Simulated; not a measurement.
# W3S2: one candidate structure

Where does W3S2 go from the start given, Mg3P2 type (Pn-3m, No. 224)?

Computed with an electronic-structure code (DFT PBE, scalar-relativistic, plane waves, PAW, unless a step's input says otherwise).

2 further runs of the same task are left out: 2 set aside as unsound or not needed.

**1. The starting structure**

Symmetry: Pn-3m, No. 224, cubic system. The conventional cell has a = 5.914 Å, b = 5.914 Å, c = 5.914 Å, α = 90.00°, β = 90.00°, γ = 90.00°. W (site symmetry -42m) is surrounded by 4 S at 2.56 Å. S (site symmetry -3m) has 6 W at 2.56 Å as nearest neighbours.

As a file:

```cif
data_structure
_symmetry_space_group_name_H-M 'Pn-3m:1'
_symmetry_Int_Tables_number 224
_cell_length_a 5.9137
_cell_length_b 5.9137
_cell_length_c 5.9137
_cell_angle_alpha 90.000
_cell_angle_beta 90.000
_cell_angle_gamma 90.000
_cell_volume 206.81
loop_
_atom_site_label
_atom_site_type_symbol
_atom_site_symmetry_multiplicity
_atom_site_Wyckoff_symbol
_atom_site_fract_x
_atom_site_fract_y
_atom_site_fract_z
_atom_site_occupancy
W1 W 6 d 0.00000 0.50000 0.50000 1
S1 S 4 b 0.25000 0.25000 0.25000 1
```

**2. Probe: one point at the start**

The input, input.yaml:

```yaml
crystal:
  lattice:
    - [5.9136581156, 0.0, 0.0]
    - [0.0, 5.9136581156, 0.0]
    - [0.0, 0.0, 5.9136581156]
  atoms:
    - { symbol: W, position: [0.0, 0.5, 0.5] }
    - { symbol: W, position: [0.0, 0.5, 0.0] }
    - { symbol: W, position: [0.5, 0.0, 0.5] }
    - { symbol: W, position: [0.0, 0.0, 0.5] }
    - { symbol: W, position: [0.5, 0.0, 0.0] }
    - { symbol: W, position: [0.5, 0.5, 0.0] }
    - { symbol: S, position: [0.25, 0.25, 0.25] }
    - { symbol: S, position: [0.25, 0.75, 0.75] }
    - { symbol: S, position: [0.75, 0.75, 0.25] }
    - { symbol: S, position: [0.75, 0.25, 0.75] }
basis:
  ecutwfc: 420
kpoints:
  mp_grid: { grid: [4, 4, 4] }
hamiltonian:
  xc: pbe
scf:
  occupations: { method: gaussian, width: 0.1 }
  lower_state_search: "off"
output:
  forces: true
  stress: true
  eigenvalues: true
```

Run with:

```sh
dft run input.yaml --threads 1 --pin off --max-ram 2560MiB --backend cpu --events-out ev --progress --plain --runs-dir out
```

Standard output, cut to the lines that bear on the results:

```text
Warning: RAYON_NUM_THREADS=1 ignored (pool sized by the plan → 1); use --threads N
[...]
Pseudopotentials: kind: paw
Pseudopotential: W, paw, valence charge 14, recommended cutoff 420 eV (normal), W.paw
Pseudopotential: S, paw, valence charge 6, recommended cutoff 420 eV (normal), S.paw
Functional definition: PBE
[...]
Crystal: 10 atoms, lattice volume = 206.809 Å³
Basis set: ecut = 420 eV, 3959 PW (Γ), exchange–correlation on 80×80×80 points (8 copies of the dense FFT grid, shifted against one another)
Bands: 65, of which v1, the nominal top of the filled ones, is band 54 counted from 1 (53 counted from 0)
Symmetry: 48 space group operations
Space group: Pn-3m (ITA 224), of the structure as read, at distance tolerance 5.9e-5 Å
[...]
Entropy (-TS):   -0.097775 eV (-9.777 meV/atom)
Fermi energy:    12.816383 eV
[...]
--- Forces (eV/Å), atoms counted from 1 ---
  atom   1  W     -0.00000000     0.00000000     0.00000000
  atom   2  W      0.00000000     0.00000000     0.00000000
  atom   3  W      0.00000000     0.00000000    -0.00000000
  atom   4  W      0.00000000     0.00000000    -0.00000000
  atom   5  W      0.00000000     0.00000000    -0.00000000
  atom   6  W      0.00000000     0.00000000     0.00000000
  atom   7  S      0.00000000    -0.00000000     0.00000000
  atom   8  S      0.00000000    -0.00000000     0.00000000
[...]
--- Stress (GPa, compression-positive) ---
      -19.750453       0.000000       0.000000
        0.000000     -19.750453       0.000000
        0.000000      -0.000000     -19.750453
  P = ⅓ Tr σ = -19.7505 GPa (-197.505 kbar)
--- Band table (eV; the first three rows and the last of 10) ---
[...]
```

It took 14 s on 1 thread of Intel Xeon Platinum 8488C (Sapphire Rapids), shared host; peak memory 0.49 GiB.

The probe gives pressure -19.8 GPa, largest force 0.00 eV/Å, gap on this mesh none (metal). With stress or forces this large, a rough relaxation on a coarse mesh goes ahead of the careful one.

(Continued in part 2 of 3.)
